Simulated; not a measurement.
# SrGaSnH: a trial structure relaxed, part 2 of 4

Aim: relax SrGaSnH from this start, LaCuSO type (P4/nmm, No. 129), and see where it ends.

DFT PBE, scalar-relativistic, plane waves, PAW. The steps go on from the part before.

### 3 A loose first relaxation

The input, input.yaml:

```yaml
crystal:
  lattice:
    - [4.370054626, 0.0, 0.0]
    - [0.0, 4.370054626, 0.0]
    - [0.0, 0.0, 9.3141406]
  atoms:
    - { symbol: Sr, position: [0.5, 0.0, 0.1478] }
    - { symbol: Sr, position: [0.0, 0.5, 0.8522] }
    - { symbol: Ga, position: [0.5, 0.5, 0.5] }
    - { symbol: Ga, position: [0.0, 0.0, 0.5] }
    - { symbol: Sn, position: [0.5, 0.0, 0.661] }
    - { symbol: Sn, position: [0.0, 0.5, 0.339] }
    - { symbol: H, position: [0.5, 0.5, 0.0] }
    - { symbol: H, position: [0.0, 0.0, 0.0] }
basis:
  ecutwfc: 420
kpoints:
  mp_grid: { grid: [4, 4, 2] }
hamiltonian:
  xc: pbe
scf:
  occupations: { method: gaussian, width: 0.1 }
  lower_state_search: "off"
output:
  forces: true
  stress: true
  eigenvalues: true
relax:
  adjacent_minimum: "off"
  f_tol: 0.04
  max_steps: 70
  cell: { stress_tol: 0.4 }
```

Command:

```console
> dft run input.yaml --threads 1 --pin off --max-ram 2560MiB --backend cpu --events-out ev --progress --plain --runs-dir out
```

The log of the run:

```text
Warning: RAYON_NUM_THREADS=1 ignored (pool sized by the plan → 1); use --threads N
Engine: dft, aarch64-unknown-linux-gnu
Pseudopotentials: kind: paw
Pseudopotential: Sr, paw, valence charge 10, recommended cutoff 420 eV (normal), Sr.paw
Pseudopotential: Ga, paw, valence charge 13, recommended cutoff 420 eV (normal), Ga.paw
Pseudopotential: Sn, paw, valence charge 14, recommended cutoff 420 eV (normal), Sn.paw
Pseudopotential: H, paw, valence charge 1, recommended cutoff 420 eV (normal), H.paw
Functional definition: PBE
  parameter kappa = 0.804
  parameter beta = 0.06672455060314922
  exchange = pbe_x(kappa = kappa, mu = beta*pi^2/3)
  correlation = pbe_c(beta = beta)
Crystal: 8 atoms, lattice volume = 177.876 Å³
Basis set: ecut = 420 eV, 3503 PW (Γ), exchange–correlation on 60×60×128 points (8 copies of the dense FFT grid, shifted against one another)
Bands: 46, of which v1, the nominal top of the filled ones, is band 38 counted from 1 (37 counted from 0)
Symmetry: 16 space group operations
Space group: P4/nmm (ITA 129), of the structure as read, at distance tolerance 5.6e-5 Å
k-points: 12 of 32
Non-local potential: Sr, projectors of the file, l = 0: 3, l = 1: 2, l = 2: 2
Non-local potential: Ga, projectors of the file, l = 0: 2, l = 1: 2, l = 2: 3, l = 3: 1
Non-local potential: Sn, projectors of the file, l = 0: 2, l = 1: 2, l = 2: 2, l = 3: 2
Non-local potential: H, projectors of the file, l = 0: 2, l = 1: 1
PAW form: soft (Blöchl's): semilocal exchange-correlation on the pseudo side does not see the compensation charge
PAW one-centre angular grid: Sr, 110 points (default); XC on 64 Gauss nodes
PAW one-centre angular grid: Ga, 590 points (default); XC on 64 Gauss nodes
PAW one-centre angular grid: Sn, 590 points (default); XC on 64 Gauss nodes
PAW one-centre angular grid: H, 110 points (default); XC on 64 Gauss nodes
Initial density: superposition of atomic densities (neutral atoms: chi_scale 0, normalization atom), corrected by the library's trained network
Initial wavefunctions: pseudopotential atomic-orbital guess
Functional: x = pbe(κ = 0.804, μ = 0.2195149727645171), c = pbe(β = 0.06672455060314922)
SCF iter   1: F=—  HF=-26737.262730 eV  |F-HF|=—  |Δ(HF+E_count)|=         —  Δρ=2.70e-3  dr2=9.33e-2  ethr=1.77e-3  ⟨swp⟩=10.8  Hψ=2862  notcnv=0
preconditioner: auto → Kerker (q_TF=auto, 2.368 Å⁻¹)  [metal: Δε(μ)=0.103 eV  Ē_g=16.673 eV  σ=0.100 eV  W_gap=0.43  n_scr=38 (ndim 8)  ℏωp=23.6 eV  f_vac=0.000  D(μ)=3.70/eV (n_scr^D=16)]
SCF iter   2: F=—  HF=-26737.256515 eV  |F-HF|=—  |Δ(HF+E_count)|=   6.21e-3  Δρ=1.79e-3  dr2=6.36e-2  ethr=1.23e-4  ⟨swp⟩=1.2  Hψ=654  notcnv=0  defer=1
SCF iter   3: F=—  HF=-26737.247182 eV  |F-HF|=—  |Δ(HF+E_count)|=   9.33e-3  Δρ=1.17e-3  dr2=1.03e-2  ethr=8.37e-5  ⟨swp⟩=2.0  Hψ=587  notcnv=0  defer=1
SCF iter   4: F=—  HF=-26737.244674 eV  |F-HF|=—  |Δ(HF+E_count)|=   2.51e-3  Δρ=6.79e-4  dr2=2.17e-3  ethr=1.35e-5  ⟨swp⟩=2.0  Hψ=808  notcnv=0  defer=11
SCF iter   5: F=—  HF=-26737.244342 eV  |F-HF|=—  |Δ(HF+E_count)|=   3.33e-4  Δρ=3.91e-4  dr2=1.04e-3  ethr=2.86e-6  ⟨swp⟩=2.6  Hψ=959  notcnv=0  defer=11
SCF iter   6: F=—  HF=-26737.244118 eV  |F-HF|=—  |Δ(HF+E_count)|=   2.23e-4  Δρ=1.79e-4  dr2=1.62e-4  ethr=1.37e-6  ⟨swp⟩=2.0  Hψ=761  notcnv=0  defer=11
SCF iter   7: F=—  HF=-26737.244113 eV  |F-HF|=—  |Δ(HF+E_count)|=   5.50e-6  Δρ=7.04e-5  dr2=2.23e-5  ethr=2.13e-7  ⟨swp⟩=2.2  Hψ=930  notcnv=0  defer=15
SCF iter   8: F=—  HF=-26737.244096 eV  |F-HF|=—  |Δ(HF+E_count)|=   1.64e-5  Δρ=1.77e-5  dr2=1.30e-6  ethr=2.93e-8  ⟨swp⟩=2.0  Hψ=930  notcnv=0  defer=18
SCF iter   9: F=—  HF=-26737.244096 eV  |F-HF|=—  |Δ(HF+E_count)|=   5.78e-9  Δρ=6.18e-6  dr2=1.89e-7  ethr=1.71e-9  ⟨swp⟩=2.0  Hψ=851  notcnv=0  defer=18
SCF iter  10: F=-26737.244096 eV  HF=-26737.244096 eV  |F-HF|=8.02e-9  |Δ(HF+E_count)|=   1.68e-8  Δρ=2.31e-6  dr2=1.59e-8  ethr=1.32e-10  ⟨swp⟩=17.4  Hψ=2815  notcnv=0
SCF 1 converged in 10 iterations: F = -26737.244096 eV  dr2 = 1.59e-8
relax step   1: F+E_penalty+E_count = -26737.24409640 eV  Δ(F+E_penalty+E_count) = +0.000e0 eV  max|allowed force component| = 2.135e0 eV/Å  Δτ_max = 0.0000 Å  P = +3.973 GPa  Ω = 177.876 Å³  (10 SCF iters, dr2 threshold 1.00e-7 eV, accepted)
Crystal: 8 atoms, lattice volume = 182.415 Å³
Basis set: ecut = 420 eV, 3615 PW (Γ), exchange–correlation on 60×60×128 points (8 copies of the dense FFT grid, shifted against one another)
Initial density: handed on by an earlier stage of this run
Initial wavefunctions: those handed on with the density
iter 1 solved again at ethr=2.35e-4 eV; its pass at ethr=3.10e-3 eV (dr2=1.78e-1 eV) is discarded
SCF iter   1: F=—  HF=-26737.873364 eV  |F-HF|=—  |Δ(HF+E_count)|=         —  Δρ=7.41e-3  dr2=1.78e-1  ethr=2.35e-4  ⟨swp⟩=1.1  Hψ=3369  notcnv=0
preconditioner: auto → Kerker (q_TF=auto, 2.358 Å⁻¹)  [metal: Δε(μ)=0.081 eV  Ē_g=16.571 eV  σ=0.100 eV  W_gap=0.40  n_scr=38 (ndim 8)  ℏωp=23.3 eV  f_vac=0.000  D(μ)=2.46/eV (n_scr^D=8)]
SCF iter   2: F=—  HF=-26737.847422 eV  |F-HF|=—  |Δ(HF+E_count)|=   2.59e-2  Δρ=4.17e-3  dr2=6.85e-2  ethr=2.34e-4  ⟨swp⟩=1.1  Hψ=556  notcnv=0
SCF iter   3: F=—  HF=-26737.837597 eV  |F-HF|=—  |Δ(HF+E_count)|=   9.82e-3  Δρ=1.23e-3  dr2=7.80e-3  ethr=9.02e-5  ⟨swp⟩=2.0  Hψ=936  notcnv=0
SCF iter   4: F=—  HF=-26737.835646 eV  |F-HF|=—  |Δ(HF+E_count)|=   1.95e-3  Δρ=5.36e-4  dr2=3.21e-3  ethr=1.03e-5  ⟨swp⟩=2.0  Hψ=747  notcnv=0
SCF iter   5: F=—  HF=-26737.835298 eV  |F-HF|=—  |Δ(HF+E_count)|=   3.48e-4  Δρ=2.45e-4  dr2=1.18e-3  ethr=4.22e-6  ⟨swp⟩=1.4  Hψ=578  notcnv=0
SCF iter   6: F=—  HF=-26737.835075 eV  |F-HF|=—  |Δ(HF+E_count)|=   2.23e-4  Δρ=1.36e-4  dr2=1.55e-4  ethr=1.55e-6  ⟨swp⟩=1.8  Hψ=596  notcnv=0
SCF iter   7: F=—  HF=-26737.835004 eV  |F-HF|=—  |Δ(HF+E_count)|=   7.09e-5  Δρ=5.26e-5  dr2=9.14e-6  ethr=2.04e-7  ⟨swp⟩=2.0  Hψ=826  notcnv=0
SCF iter   8: F=—  HF=-26737.835002 eV  |F-HF|=—  |Δ(HF+E_count)|=   1.78e-6  Δρ=1.94e-5  dr2=1.11e-6  ethr=1.20e-8  ⟨swp⟩=2.1  Hψ=821  notcnv=0
SCF iter   9: F=-26737.835002 eV  HF=-26737.835002 eV  |F-HF|=5.35e-8  |Δ(HF+E_count)|=   1.28e-7  Δρ=7.46e-6  dr2=1.51e-7  ethr=1.05e-9  ⟨swp⟩=8.9  Hψ=2652  notcnv=0
SCF 2 converged in 9 iterations: F = -26737.835002 eV  dr2 = 1.51e-7
relax step   2: F+E_penalty+E_count = -26737.83500236 eV  Δ(F+E_penalty+E_count) = -5.909e-1 eV  max|allowed force component| = 3.032e-1 eV/Å  Δτ_max = 0.1949 Å  P = +0.384 GPa  Ω = 182.415 Å³  energy of the carried Pulay correction = -1.210e-3 eV  (9 SCF iters, dr2 threshold 8.00e-7 eV, accepted)
Crystal: 8 atoms, lattice volume = 184.352 Å³
Basis set: ecut = 420 eV, 3623 PW (Γ), exchange–correlation on 60×60×128 points (8 copies of the dense FFT grid, shifted against one another)
iter 1 solved again at ethr=1.81e-4 eV; its pass at ethr=3.10e-3 eV (dr2=1.38e-1 eV) is discarded
SCF iter   1: F=—  HF=-26737.881738 eV  |F-HF|=—  |Δ(HF+E_count)|=         —  Δρ=6.41e-3  dr2=1.48e-1  ethr=1.81e-4  ⟨swp⟩=1.2  Hψ=3325  notcnv=0
preconditioner: auto → Kerker (q_TF=auto, 2.354 Å⁻¹)  [metal: Δε(μ)=0.024 eV  Ē_g=16.419 eV  σ=0.100 eV  W_gap=0.14  n_scr=38 (ndim 8)  ℏωp=23.2 eV  f_vac=0.002  D(μ)=2.09/eV (n_scr^D=8)]
SCF iter   2: F=—  HF=-26737.863244 eV  |F-HF|=—  |Δ(HF+E_count)|=   1.85e-2  Δρ=3.94e-3  dr2=7.96e-2  ethr=1.81e-4  ⟨swp⟩=1.0  Hψ=552  notcnv=0
SCF iter   3: F=—  HF=-26737.845015 eV  |F-HF|=—  |Δ(HF+E_count)|=   1.82e-2  Δρ=1.14e-3  dr2=9.97e-3  ethr=1.05e-4  ⟨swp⟩=2.3  Hψ=1014  notcnv=0  defer=2
SCF iter   4: F=—  HF=-26737.844821 eV  |F-HF|=—  |Δ(HF+E_count)|=   1.94e-4  Δρ=9.85e-4  dr2=4.39e-3  ethr=1.31e-5  ⟨swp⟩=2.0  Hψ=785  notcnv=0  defer=2
SCF iter   5: F=—  HF=-26737.843030 eV  |F-HF|=—  |Δ(HF+E_count)|=   1.79e-3  Δρ=4.02e-4  dr2=7.66e-4  ethr=5.78e-6  ⟨swp⟩=2.0  Hψ=752  notcnv=0  defer=2
SCF iter   6: F=—  HF=-26737.843035 eV  |F-HF|=—  |Δ(HF+E_count)|=   5.32e-6  Δρ=1.61e-4  dr2=1.01e-4  ethr=1.01e-6  ⟨swp⟩=2.0  Hψ=834  notcnv=0  defer=2
SCF iter   7: F=—  HF=-26737.843052 eV  |F-HF|=—  |Δ(HF+E_count)|=   1.64e-5  Δρ=5.31e-5  dr2=1.05e-5  ethr=1.33e-7  ⟨swp⟩=3.0  Hψ=966  notcnv=0  defer=2
SCF iter   8: F=—  HF=-26737.843054 eV  |F-HF|=—  |Δ(HF+E_count)|=   2.73e-6  Δρ=2.13e-5  dr2=1.33e-6  ethr=1.38e-8  ⟨swp⟩=2.0  Hψ=833  notcnv=0  defer=2
SCF iter   9: F=-26737.843055 eV  HF=-26737.843054 eV  |F-HF|=3.74e-8  |Δ(HF+E_count)|=   2.23e-7  Δρ=7.16e-6  dr2=1.48e-7  ethr=1.05e-9  ⟨swp⟩=11.5  Hψ=2591  notcnv=0
the search or the solves at the SCF's close seem to have found levels that the self-consistency loop had missed (the run counts 1). By its estimate they hold under 1e-12 electrons; where the run keeps them, the occupations were computed again with them
SCF 3 converged in 9 iterations: F = -26737.843055 eV  dr2 = 1.48e-7
relax step   3: F+E_penalty+E_count = -26737.84305454 eV  Δ(F+E_penalty+E_count) = -8.052e-3 eV  max|allowed force component| = 3.389e-1 eV/Å  Δτ_max = 0.1753 Å  P = -0.123 GPa  Ω = 184.352 Å³  energy of the carried Pulay correction = -1.717e-3 eV  (9 SCF iters, dr2 threshold 8.00e-7 eV, accepted)
[... 11 lines left out ...]
relax step   4: F+E_penalty+E_count = -26737.90044815 eV  Δ(F+E_penalty+E_count) = -5.739e-2 eV  max|allowed force component| = 7.191e-2 eV/Å  Δτ_max = 0.0721 Å  P = +0.361 GPa  Ω = 178.582 Å³  energy of the carried Pulay correction = -1.902e-4 eV  (6 SCF iters, dr2 threshold 8.00e-7 eV, accepted)
[... 11 lines left out ...]
relax step   5: F+E_penalty+E_count = -26737.91089874 eV  Δ(F+E_penalty+E_count) = -1.045e-2 eV  max|allowed force component| = 4.227e-2 eV/Å  Δτ_max = 0.0150 Å  P = +0.199 GPa  Ω = 178.026 Å³  energy of the carried Pulay correction = -4.067e-5 eV  (6 SCF iters, dr2 threshold 8.00e-7 eV, accepted)
[... 9 lines left out ...]
relax step   6: F+E_penalty+E_count = -26737.91167978 eV  Δ(F+E_penalty+E_count) = -7.810e-4 eV  max|allowed force component| = 1.277e-2 eV/Å  Δτ_max = 0.0080 Å  P = +0.049 GPa  Ω = 178.260 Å³  energy of the carried Pulay correction = -1.036e-4 eV  (5 SCF iters, dr2 threshold 1.12e-7 eV, accepted)
Basis set: ecut = 420 eV, 3493 PW (Γ), exchange–correlation on 60×60×120 points (8 copies of the dense FFT grid, shifted against one another)
Initial wavefunctions: pseudopotential atomic-orbital guess (no wavefunctions were taken with the density)
iter 1 solved again at ethr=7.64e-7 eV; its pass at ethr=3.10e-3 eV (dr2=5.81e-4 eV) is discarded
SCF iter   1: F=—  HF=-26737.910441 eV  |F-HF|=—  |Δ(HF+E_count)|=         —  Δρ=2.91e-4  dr2=3.84e-6  ethr=7.64e-7  ⟨swp⟩=3.2  Hψ=4344  notcnv=0
preconditioner: auto → Resta (q_TF=auto, 2.367 Å⁻¹)  ε∞=3.0  [insulator: Δε(μ)=0.135 eV  Ē_g=16.525 eV  σ=0.100 eV  W_gap=0.60  n_scr=38 (ndim 8)  ℏωp=23.6 eV  f_vac=0.000  D(μ)=1.78/eV (n_scr^D=2)  ε∞_Penn≈3.0]
SCF iter   2: F=—  HF=-26737.911590 eV  |F-HF|=—  |Δ(HF+E_count)|=   1.15e-3  Δρ=1.47e-4  dr2=1.03e-6  ethr=5.06e-9  ⟨swp⟩=2.0  Hψ=1006  notcnv=0
SCF iter   3: F=—  HF=-26737.911964 eV  |F-HF|=—  |Δ(HF+E_count)|=   3.74e-4  Δρ=1.39e-5  dr2=8.86e-8  ethr=1.35e-9  ⟨swp⟩=2.0  Hψ=790  notcnv=0
SCF iter   4: F=—  HF=-26737.911966 eV  |F-HF|=—  |Δ(HF+E_count)|=   2.41e-6  Δρ=1.97e-6  dr2=6.97e-9  ethr=1.17e-10  ⟨swp⟩=2.0  Hψ=792  notcnv=0
SCF iter   5: F=-26737.911966 eV  HF=-26737.911966 eV  |F-HF|=6.62e-10  |Δ(HF+E_count)|=   6.57e-9  Δρ=7.25e-7  dr2=1.13e-9  ethr=6.74e-12  ⟨swp⟩=8.8  Hψ=2555  notcnv=0
SCF 7 converged in 5 iterations: F = -26737.911966 eV  dr2 = 1.13e-9
relax step   7: F+E_penalty+E_count = -26737.91196633 eV  Δ(F+E_penalty+E_count) = -2.865e-4 eV  max|allowed force component| = 1.278e-2 eV/Å  Δτ_max = 0.0000 Å  P = +0.046 GPa  Ω = 178.260 Å³  stress off target by 4.64e-2 GPa  SCF on the basis re-selected at this cell (its energy is not comparable with the rows above)  (5 SCF iters)
basis re-selected at this cell: Δ(F+E_penalty+E_count) = -2.865e-4 eV, ΔP = -0.003 GPa vs the last step (what re-selecting the basis moved, of the pressure what is left beyond the Pulay correction that the steps carried, after the strain that the cell walked since its last selection, with what the two solves' SCF thresholds leave and, on support functions, any second-order correction that the steps lacked; it is no measure of the basis error at this ecutwfc). The dense FFT grid was sized anew with the basis: this SCF ran on 30×30×60 points, the steps before it on 30×30×64, so part of this shift can come from that change (see relax.cell in the input reference). This SCF's stress stands 4.64e-2 GPa from its target on what of the cell is left free (relax.cell.stress_tol is 4.00e-1 GPa) and its largest allowed force component is 1.28e-2 eV/Å (relax.f_tol is 4.00e-2 eV/Å): within both
SCF converged after 5 iterations
Free energy (F): -26737.911966 eV
Harris-Foulkes:  -26737.911966 eV  (|F-HF|=6.62e-10)
Internal energy: -26737.903065 eV  (E = F + TS)
E sigma→0 (E₀):  -26737.907516 eV
Entropy (-TS):   -0.008902 eV (-1.113 meV/atom)
Fermi energy:    8.663965 eV
--- Per-component energies (eV) ---
  E_band       = -508.245002
  E_kinetic    = 1120.954923
  E_local      = -8540.062139  (includes V_loc(G=0)·N_el)
  E_nonlocal   = 1187.020209
  E_hartree    = 3995.127866
  E_xc         = -1268.263705
  E_vxc        = -655.810954  (∫ρ·V_xc dr)
  E_paw        = -17637.513255  (= ΣΔE_a)
  E_vpaw       = -1610.599637  (= ΣTr[D̂ρ^β])
  E_aug_tail   = -0.002589  (compensation charges beyond the density's cutoff)
  E_ewald      = -5595.164376
  E_smearing   = -0.008902  (= −TS)
  E_closure    = -0.000000  (closes the sum)
  Σ components = -26737.911966   (vs F -26737.911966, Δ=0.00e0)
--- Forces (eV/Å), atoms counted from 1 ---
  atom   1  Sr     0.00000000     0.00000000     0.00090261
  atom   2  Sr     0.00000000     0.00000000    -0.00090261
  atom   3  Ga     0.00000000     0.00000000     0.00000000
  atom   4  Ga     0.00000000     0.00000000    -0.00000000
  atom   5  Sn     0.00000000     0.00000000     0.01278318
  atom   6  Sn     0.00000000     0.00000000    -0.01278318
  atom   7  H      0.00000000     0.00000000     0.00000000
  atom   8  H     -0.00000000     0.00000000     0.00000000
  max |Σ_I F_I| component: 2.17e-19 eV/Å
--- Stress (GPa, compression-positive) ---
        0.046367       0.000000       0.000000
        0.000000       0.046367       0.000000
        0.000000       0.000000       0.045429
  P = ⅓ Tr σ = 0.0461 GPa (0.461 kbar)
--- Band table (eV; the first three rows and the last of 12) ---
  k-point 0: bands = ["-27.0935", "-27.0629", "-12.6905", "-12.6870", "-12.6774", "-12.6747", "-12.6632", "-12.6632", "-12.6590", "-12.6590", "-12.6313", "-12.6310", "-9.2388", "-9.1192", "-9.1192", "-9.0910", "-8.9975", "-8.9975", "-6.4792", "-6.4721", "-6.3946", "-6.3946", "-6.3924", "-6.3391", "-6.3391", "-6.3261", "-6.3057", "-6.2588", "-1.7133", "0.8400", "2.9556", "5.2554", "5.7745", "6.1284", "6.3307", "6.3307", "7.2542", "8.8544", "8.8544", "9.3349", "9.7047", "11.4734", "11.4734", "11.8620", "12.2449", "12.4394"]
  k-point 1: bands = ["-27.0935", "-27.0629", "-12.6905", "-12.6871", "-12.6774", "-12.6747", "-12.6629", "-12.6629", "-12.6592", "-12.6592", "-12.6321", "-12.6303", "-9.2369", "-9.1193", "-9.1193", "-9.0931", "-8.9975", "-8.9975", "-6.4793", "-6.4721", "-6.3945", "-6.3945", "-6.3923", "-6.3391", "-6.3391", "-6.3261", "-6.3056", "-6.2588", "-1.6682", "0.5966", "4.1399", "4.2308", "5.4015", "5.5729", "6.3093", "6.3093", "8.9807", "8.9807", "9.2754", "9.4687", "10.4984", "10.6212", "11.0807", "11.4009", "11.4009", "11.6937"]
  k-point 2: bands = ["-27.0875", "-27.0659", "-12.6864", "-12.6838", "-12.6793", "-12.6773", "-12.6638", "-12.6621", "-12.6609", "-12.6590", "-12.6293", "-12.6291", "-9.2416", "-9.2029", "-9.0967", "-9.0536", "-9.0353", "-9.0105", "-6.4498", "-6.4473", "-6.3942", "-6.3860", "-6.3777", "-6.3519", "-6.3469", "-6.3408", "-6.3171", "-6.2941", "-1.2583", "0.9397", "3.4258", "3.5026", "5.2226", "5.3831", "6.7573", "7.5191", "7.6804", "7.7869", "8.6318", "10.3526", "10.4869", "10.8091", "11.3149", "11.5856", "11.6350", "11.9882"]
  k-point 11: bands = ["-27.0722", "-27.0722", "-12.6824", "-12.6824", "-12.6730", "-12.6730", "-12.6689", "-12.6689", "-12.6609", "-12.6609", "-12.6242", "-12.6242", "-9.2466", "-9.2466", "-9.1353", "-9.1353", "-9.0374", "-9.0374", "-6.4266", "-6.4266", "-6.4245", "-6.4245", "-6.3737", "-6.3737", "-6.3299", "-6.3299", "-6.3026", "-6.3026", "1.2725", "1.2725", "2.2121", "2.2121", "5.3545", "5.3545", "5.7679", "5.7679", "6.0205", "6.0205", "9.4967", "9.4967", "10.2542", "10.2542", "11.5662", "11.5662", "13.5224", "13.5224"]
--- Relaxed structure (6 steps of the walk, 6 accepted, 1 SCFs on fresh bases) ---
  F+E_penalty+E_count = -26737.91196633 eV   max|allowed force component| = 1.278e-2 eV/Å   (the final SCF, on the basis selected at the relaxed cell)
  cell:  # Å, volume = 178.2597 Å³
    - [4.475140675578764, 7.482703131621512e-34, 0.0]
    - [7.482703131621512e-34, 4.475140675578764, 0.0]
    - [0.0, 0.0, 8.901018601768278]
  atoms:
    - { symbol: Sr, position: [0.5000000000000001, 1.3341828601843468e-36, 0.130301384504539] }
    - { symbol: Sr, position: [-6.365343387782773e-35, 0.5000000000000001, 0.8696986154954609] }
    - { symbol: Ga, position: [0.5000000000000001, 0.5000000000000001, 0.5] }
    - { symbol: Ga, position: [6.924839425924599e-35, 1.0802577351815254e-35, 0.5] }
    - { symbol: Sn, position: [0.5000000000000001, -2.018489552988587e-35, 0.6941279195517521] }
    - { symbol: Sn, position: [1.4361832917532871e-34, 0.5000000000000001, 0.30587208044824815] }
    - { symbol: H, position: [0.5000000000000001, 0.5000000000000001, 3.7249243928673507e-19] }
    - { symbol: H, position: [-4.747108692849492e-35, -2.1519078390070226e-37, 3.72492439286735e-19] }
```

Run time: 71 s. Hardware: 1 thread of Arm Neoverse V1, shared host; peak memory 0.46 GiB.

Step by step:

```csv
step,E - E(step 1) (eV/cell),largest force component (eV/Å),pressure (GPa),volume (Å³)
1,0.0000,2.1351,3.97,177.88
2,-0.5909,0.3032,0.38,182.42
3,-0.5990,0.3389,-0.12,184.35
4,-0.6564,0.0719,0.36,178.58
5,-0.6668,0.0423,0.20,178.03
6,-0.6676,0.0128,0.05,178.26
7,-0.6679,0.0128,0.05,178.26
```

Step 1 is the start. Step 7 repeats the geometry before it on a plane-wave basis chosen anew for that cell, so its energy need not be comparable with the rows above.

|  | before | after | change |
| --- | --- | --- | --- |
| a (Å) | 4.370 | 4.475 | +2.4 % |
| b (Å) | 4.370 | 4.475 | +2.4 % |
| c (Å) | 9.314 | 8.901 | -4.4 % |
| volume (Å³/atom) | 22.23 | 22.28 | +0.2 % |
| shortest distance (Å) | 2.583 | 2.520 | -2.4 % |
| space group (0.01 Å) | P4/nmm | P4/nmm | same |

Forces and stress were held to the start's 16 operations: a distortion of lower symmetry was not tested.

(Part 2 of 4 ends here.)
